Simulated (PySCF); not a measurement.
# C₃H₁₀Si₂: NMR shifts at several levels of theory, part 2 of 2

PySCF 2.14.0. Atoms count from 0.

## 8. Nuclear shieldings: PBE0/cc-pVTZ

The job: settings as JSON, then the geometry in Å.

```
{"job": {"kind": "nmr", "xc": "PBE0", "basis": "cc-pVTZ", "pop": true}, "charge": 0, "multiplicity": 1}
C     -2.591437     0.871564    -0.504915
Si    -1.594939    -0.392212     0.468054
C      0.226557     0.060765     0.491300
C      1.191962    -0.668767    -0.096949
Si     3.009019    -0.212628    -0.091180
H     -2.480466     1.875928    -0.068159
H     -3.662165     0.615883    -0.501169
H     -2.249262     0.912846    -1.550155
H     -1.722145    -1.751368    -0.146733
H     -2.111166    -0.451122     1.873366
H      0.518854     0.989118     1.006403
H      0.900703    -1.597381    -0.610782
H      3.177771     1.115487     0.572811
H      3.543270    -0.141383    -1.487424
H      3.813500    -1.237108     0.645898
```

With the program's defaults for keys left out, this is: GIAO PBE0/cc-pVTZ NMR shielding, non-relativistic, gas phase.

What it wrote:

```text
coarse grid: 12712 points
cycle   1  E = -698.9163021032  dE = -1.175e-02  |g| = 4.123e-01  |ddm| = 7.114e+00
cycle   2  E = -698.9038799652  dE =  1.242e-02  |g| = 4.551e-01  |ddm| = 1.440e+00
cycle   3  E = -698.9584691218  dE = -5.459e-02  |g| = 3.435e-02  |ddm| = 7.834e-01
cycle   4  E = -698.9586960050  dE = -2.269e-04  |g| = 2.232e-02  |ddm| = 8.100e-02
cycle   5  E = -698.9588164203  dE = -1.204e-04  |g| = 7.637e-03  |ddm| = 3.795e-02
cycle   6  E = -698.9588308953  dE = -1.447e-05  |g| = 1.702e-03  |ddm| = 1.160e-02
cycle   7  E = -698.9588316476  dE = -7.524e-07  |g| = 4.176e-04  |ddm| = 3.104e-03
final grid: 111200 points
cycle   8  E = -698.9638866060  dE = -4.251e-05  |g| = 6.733e-03  |ddm| = 7.447e-02
cycle   9  E = -698.9638817980  dE =  4.808e-06  |g| = 7.898e-03  |ddm| = 2.466e-02
cycle  10  E = -698.9638979518  dE = -1.615e-05  |g| = 3.641e-04  |ddm| = 1.322e-02
cycle  11  E = -698.9638979644  dE = -1.264e-08  |g| = 3.142e-04  |ddm| = 9.139e-04
cycle  12  E = -698.9638979896  dE = -2.522e-08  |g| = 6.426e-05  |ddm| = 4.619e-04
cycle  13  E = -698.9638979907  dE = -1.094e-09  |g| = 1.577e-05  |ddm| = 1.035e-04
cycle  14  E = -698.9638979908  dE = -6.207e-11  |g| = 4.006e-06  |ddm| = 3.035e-05
converged SCF energy = -698.9638979908

GIAO shielding tensors (ppm)
atom      isotropic    diamagn.    paramagn.     s11        s22        s33       span
  0 C      192.663     242.112     -49.448    189.742    190.135    198.113      8.371
  1 Si     391.081     889.549    -498.468    350.674    399.800    422.768     72.094
  2 C       26.964     251.872    -224.908   -105.045     19.447    166.490    271.535
  3 C       35.801     252.127    -216.326    -88.512     25.453    170.463    258.975
  4 Si     418.926     886.726    -467.800    368.640    417.080    471.057    102.417
  5 H       31.062      29.524       1.537     27.063     28.638     37.484     10.421
  6 H       31.111      27.983       3.128     27.124     27.779     38.430     11.306
  7 H       31.156      29.883       1.273     27.252     28.943     37.273     10.021
  8 H       27.015      30.766      -3.751     24.162     25.978     30.906      6.744
  9 H       26.776      29.694      -2.917     24.150     25.125     31.054      6.904
 10 H       23.979      33.043      -9.064     19.184     24.289     28.465      9.281
 11 H       24.165      31.967      -7.802     20.201     23.968     28.326      8.125
 12 H       27.223      29.487      -2.264     24.552     26.315     30.802      6.250
 13 H       26.975      28.597      -1.622     24.370     25.204     31.351      6.980
 14 H       26.960      27.990      -1.031     24.397     25.070     31.412      7.015
```

Run time: 48 s. Hardware: 1 thread of Arm Neoverse V1, shared host; peak memory 1.1 GiB.

In short: δ C2 160.3, C3 151.5, C0 -5.4, Si1 -31.1, H10 7.31, H11 7.13 ppm.

## 9. Shielding tensors: PBE0/aug-cc-pVDZ

Settings changed since step 8:

```diff
@@ -1,2 +1,2 @@
-{"job": {"kind": "nmr", "xc": "PBE0", "basis": "cc-pVTZ", "pop": true}, "charge": 0, "multiplicity": 1}
+{"job": {"kind": "nmr", "xc": "PBE0", "basis": "aug-cc-pVDZ", "pop": true}, "charge": 0, "multiplicity": 1}
 C     -2.591437     0.871564    -0.504915
```

Method: GIAO PBE0/aug-cc-pVDZ NMR shielding, non-relativistic, gas phase.

What it wrote:

```text
coarse grid: 12712 points
cycle   1  E = -698.8509840447  dE =  3.587e-02  |g| = 3.773e-01  |ddm| = 9.132e+00
cycle   2  E = -698.8399327636  dE =  1.105e-02  |g| = 4.192e-01  |ddm| = 2.004e+00
cycle   3  E = -698.8895074946  dE = -4.957e-02  |g| = 2.938e-02  |ddm| = 9.615e-01
cycle   4  E = -698.8896863439  dE = -1.788e-04  |g| = 2.107e-02  |ddm| = 1.380e-01
cycle   5  E = -698.8898034944  dE = -1.172e-04  |g| = 5.918e-03  |ddm| = 4.479e-02
cycle   6  E = -698.8898131400  dE = -9.646e-06  |g| = 1.391e-03  |ddm| = 1.398e-02
final grid: 111200 points
cycle   7  E = -698.9047106219  dE = -1.321e-05  |g| = 6.918e-03  |ddm| = 1.714e-01
cycle   8  E = -698.9047031183  dE =  7.504e-06  |g| = 8.599e-03  |ddm| = 4.356e-02
cycle   9  E = -698.9047244198  dE = -2.130e-05  |g| = 6.872e-04  |ddm| = 2.228e-02
cycle  10  E = -698.9047245384  dE = -1.186e-07  |g| = 1.975e-04  |ddm| = 1.475e-03
cycle  11  E = -698.9047245489  dE = -1.050e-08  |g| = 5.079e-05  |ddm| = 5.017e-04
cycle  12  E = -698.9047245496  dE = -7.085e-10  |g| = 1.850e-05  |ddm| = 1.592e-04
converged SCF energy = -698.9047245496

GIAO shielding tensors (ppm)
atom      isotropic    diamagn.    paramagn.     s11        s22        s33       span
  0 C      200.835     191.806       9.029    197.540    199.043    205.922      8.381
  1 Si     448.393     892.712    -444.319    406.190    458.915    480.074     73.884
  2 C       42.370     206.271    -163.901    -81.188     33.569    174.728    255.916
  3 C       50.734     207.379    -156.646    -65.196     38.860    178.536    243.733
  4 Si     479.123     899.310    -420.186    425.420    482.357    529.593    104.173
  5 H       31.105      26.181       4.924     27.127     28.719     37.469     10.343
  6 H       31.145      32.507      -1.362     27.160     27.848     38.428     11.268
  7 H       31.197      24.757       6.440     27.310     29.017     37.263      9.953
  8 H       27.033      28.581      -1.548     24.123     25.936     31.039      6.916
  9 H       26.765      26.297       0.469     24.028     25.044     31.224      7.196
 10 H       24.014      35.811     -11.797     19.377     24.315     28.351      8.974
 11 H       24.214      35.530     -11.316     20.392     24.037     28.213      7.821
 12 H       27.240      30.945      -3.704     24.488     26.290     30.943      6.455
 13 H       26.989      28.674      -1.686     24.256     25.172     31.538      7.282
 14 H       26.971      27.935      -0.965     24.266     25.050     31.596      7.330
```

Run time: 28 s. Hardware: 1 thread of Arm Neoverse V1, shared host; peak memory 0.91 GiB.

This run: δ C2 152.7, C3 144.4, C0 -5.7, Si1 -31.7, H10 7.38, H11 7.18 ppm.

## 10. NMR shieldings: PBE0/IGLO-III

Settings changed since step 9:

```diff
@@ -1,2 +1,2 @@
-{"job": {"kind": "nmr", "xc": "PBE0", "basis": "aug-cc-pVDZ", "pop": true}, "charge": 0, "multiplicity": 1}
+{"job": {"kind": "nmr", "xc": "PBE0", "basis": "IGLO-III", "pop": true}, "charge": 0, "multiplicity": 1}
 C     -2.591437     0.871564    -0.504915
```

With the program's defaults for keys left out, this is: GIAO PBE0/IGLO-III NMR shielding, non-relativistic, gas phase.

What it wrote:

```text
coarse grid: 12712 points
cycle   1  E = -698.9178288780  dE = -4.696e-02  |g| = 4.345e-01  |ddm| = 2.605e+00
cycle   2  E = -698.9055750272  dE =  1.225e-02  |g| = 4.602e-01  |ddm| = 5.429e-01
cycle   3  E = -698.9598242745  dE = -5.425e-02  |g| = 4.549e-02  |ddm| = 3.080e-01
cycle   4  E = -698.9602592142  dE = -4.349e-04  |g| = 2.245e-02  |ddm| = 4.315e-02
cycle   5  E = -698.9603641478  dE = -1.049e-04  |g| = 9.978e-03  |ddm| = 1.649e-02
cycle   6  E = -698.9603883267  dE = -2.418e-05  |g| = 1.746e-03  |ddm| = 5.525e-03
cycle   7  E = -698.9603890855  dE = -7.588e-07  |g| = 5.114e-04  |ddm| = 1.296e-03
final grid: 111200 points
cycle   8  E = -698.9675715155  dE = -6.913e-05  |g| = 6.906e-03  |ddm| = 4.832e-02
cycle   9  E = -698.9675666405  dE =  4.875e-06  |g| = 7.918e-03  |ddm| = 9.442e-03
cycle  10  E = -698.9675826578  dE = -1.602e-05  |g| = 4.781e-04  |ddm| = 4.888e-03
cycle  11  E = -698.9675826696  dE = -1.180e-08  |g| = 4.304e-04  |ddm| = 4.915e-04
cycle  12  E = -698.9675827161  dE = -4.653e-08  |g| = 8.655e-05  |ddm| = 2.434e-04
cycle  13  E = -698.9675827179  dE = -1.777e-09  |g| = 1.630e-05  |ddm| = 5.196e-05
cycle  14  E = -698.9675827179  dE = -6.662e-11  |g| = 3.925e-06  |ddm| = 1.208e-05
converged SCF energy = -698.9675827179

GIAO shielding tensors (ppm)
atom      isotropic    diamagn.    paramagn.     s11        s22        s33       span
  0 C      189.182     249.172     -59.989    186.137    186.758    194.651      8.514
  1 Si     381.489     891.122    -509.633    339.872    392.011    412.584     72.712
  2 C       18.206     255.029    -236.823   -117.832     10.322    162.129    279.961
  3 C       27.256     254.640    -227.384   -100.660     16.237    166.191    266.850
  4 Si     413.753     886.862    -473.109    361.724    417.051    462.485    100.760
  5 H       31.151      29.120       2.031     27.208     28.794     37.450     10.243
  6 H       31.195      26.801       4.394     27.243     27.941     38.399     11.156
  7 H       31.231      29.809       1.422     27.380     29.079     37.232      9.852
  8 H       26.992      31.203      -4.211     24.181     26.001     30.793      6.612
  9 H       26.725      29.976      -3.251     24.142     25.124     30.909      6.767
 10 H       24.079      33.511      -9.432     19.319     24.445     28.474      9.155
 11 H       24.268      32.956      -8.688     20.331     24.134     28.339      8.008
 12 H       27.200      29.616      -2.416     24.564     26.320     30.715      6.151
 13 H       26.939      28.828      -1.890     24.359     25.221     31.235      6.877
 14 H       26.923      28.295      -1.372     24.388     25.086     31.295      6.906
```

Wall time 44 s (1 thread of Arm Neoverse V1, shared host); peak memory 1.1 GiB.

This run: δ C2 165.6, C3 156.5, C0 -5.4, Si1 -36.1, H10 7.29, H11 7.11 ppm.

## 11. Shielding tensors: PBE0/pcSseg-0

Settings changed since step 10:

```diff
@@ -1,2 +1,2 @@
-{"job": {"kind": "nmr", "xc": "PBE0", "basis": "IGLO-III", "pop": true}, "charge": 0, "multiplicity": 1}
+{"job": {"kind": "nmr", "xc": "PBE0", "basis": "pcSseg-0", "pop": true}, "charge": 0, "multiplicity": 1}
 C     -2.591437     0.871564    -0.504915
```

Level: GIAO PBE0/pcSseg-0 NMR shielding, non-relativistic, gas phase.

What it wrote:

```text
coarse grid: 12712 points
cycle   1  E = -697.8558529338  dE = -5.897e-02  |g| = 3.206e-01  |ddm| = 3.694e+00
cycle   2  E = -697.8532591999  dE =  2.594e-03  |g| = 3.313e-01  |ddm| = 7.095e-01
cycle   3  E = -697.8829480511  dE = -2.969e-02  |g| = 2.486e-02  |ddm| = 4.048e-01
cycle   4  E = -697.8830588232  dE = -1.108e-04  |g| = 1.621e-02  |ddm| = 4.784e-02
cycle   5  E = -697.8831222423  dE = -6.342e-05  |g| = 5.629e-03  |ddm| = 2.185e-02
cycle   6  E = -697.8831309347  dE = -8.692e-06  |g| = 4.236e-04  |ddm| = 6.785e-03
final grid: 111200 points
cycle   7  E = -697.9401443558  dE = -1.103e-05  |g| = 4.201e-03  |ddm| = 1.764e-02
cycle   8  E = -697.9401430961  dE =  1.260e-06  |g| = 4.754e-03  |ddm| = 1.020e-02
cycle   9  E = -697.9401491262  dE = -6.030e-06  |g| = 1.683e-04  |ddm| = 5.426e-03
cycle  10  E = -697.9401491291  dE = -2.841e-09  |g| = 1.389e-04  |ddm| = 3.196e-04
cycle  11  E = -697.9401491341  dE = -5.031e-09  |g| = 2.816e-05  |ddm| = 1.740e-04
cycle  12  E = -697.9401491343  dE = -2.035e-10  |g| = 8.660e-06  |ddm| = 4.284e-05
converged SCF energy = -697.9401491343

GIAO shielding tensors (ppm)
atom      isotropic    diamagn.    paramagn.     s11        s22        s33       span
  0 C      200.098     258.883     -58.785    195.988    197.669    206.639     10.651
  1 Si     404.984     880.754    -475.771    350.855    405.706    458.390    107.534
  2 C       32.506     265.607    -233.101    -97.745     22.041    173.221    270.966
  3 C       40.704     263.486    -222.782    -83.978     28.654    177.435    261.413
  4 Si     446.262     879.747    -433.485    382.385    435.327    521.073    138.688
  5 H       32.563      31.011       1.552     28.009     30.290     39.390     11.382
  6 H       32.887      30.529       2.358     28.314     29.358     40.989     12.675
  7 H       32.666      31.149       1.517     28.067     30.680     39.249     11.182
  8 H       28.290      29.665      -1.374     24.572     27.408     32.891      8.319
  9 H       28.073      29.093      -1.020     24.445     26.457     33.316      8.871
 10 H       25.960      33.771      -7.811     22.343     25.329     30.208      7.865
 11 H       26.216      33.569      -7.353     23.603     25.076     29.969      6.366
 12 H       28.606      28.257       0.350     25.136     27.884     32.800      7.664
 13 H       28.350      27.807       0.543     24.884     26.723     33.443      8.558
 14 H       28.341      27.727       0.614     24.862     26.624     33.538      8.676
```

Run time: 5.9 s. Hardware: 1 thread of Arm Neoverse V1, shared host; peak memory 0.47 GiB.

Key values: δ C2 161.0, C3 152.8, C0 -6.6, Si1 -56.5, H10 6.87, H11 6.62 ppm.

## 12. Comparing the runs: NMR shifts

Shifts (ppm) of some atoms, chosen among heavy atoms and hydrogens apart, with basis size and wall time:

```csv
run,C2,C3,C0,H10,H11,Si1,Si4,functions,time
PBE0/6-31G*,147.2,139.0,-4.5,7.03,6.82,-14.4,-34.8,98,9 s
"PBE0/6-311+G(2d,p)",159.7,150.9,-5.1,7.32,7.13,-33.9,-65.4,211,25 s
PBE0/def2-SVP,152.7,144.4,-5.1,7.04,6.84,-36.3,-64.1,128,12 s
PBE0/def2-TZVP,161.7,152.7,-5.3,7.33,7.15,-35.5,-67.3,227,31 s
PBE0/cc-pVDZ,153.2,144.9,-4.6,7.18,6.99,-31.3,-58.3,128,13 s
PBE0/cc-pVTZ,160.3,151.5,-5.4,7.31,7.13,-31.1,-58.9,298,48 s
PBE0/aug-cc-pVDZ,152.7,144.4,-5.7,7.38,7.18,-31.7,-62.4,213,28 s
PBE0/IGLO-III,165.6,156.5,-5.4,7.29,7.11,-36.1,-68.4,293,44 s
PBE0/pcSseg-0,161.0,152.8,-6.6,6.87,6.62,-56.5,-97.7,73,5.9 s
```

## 13. Results

This closing draws on all 2 parts.

```
                                                            quantity                             value
                                                         point group                                C1
                                rotational constants (main isotopes)              9.92, 1.00, 0.96 GHz
                                13C shifts against TMS (PBE0/6-31G*)            147.2, 139.0, -4.5 ppm
1H shifts against TMS (PBE0/6-31G*, means over atoms taken as alike)  7.03, 6.82, 4.56, 4.37, 0.13 ppm
                               29Si shifts against TMS (PBE0/6-31G*)                  -14.4, -34.8 ppm
                                           range of the shift of Si4                -97.7 to -34.8 ppm
```

Single values in the summary come from the first run of each kind that ended normally (PBE0/6-31G*), which need not be the best level. Over 5 steps the energy fell by 0.133 eV; of the close pairs, Si4–H13 changed most, 1.445 to 1.497 Å. No frequency check was run at this level, so the end point may be a saddle. In ppm, Si4 moves most: its shift spreads over 62.9 ppm, from -97.7 (PBE0/pcSseg-0) to -34.8 (PBE0/6-31G*). Most of that comes from the computed reference, not from the atom's own shielding.
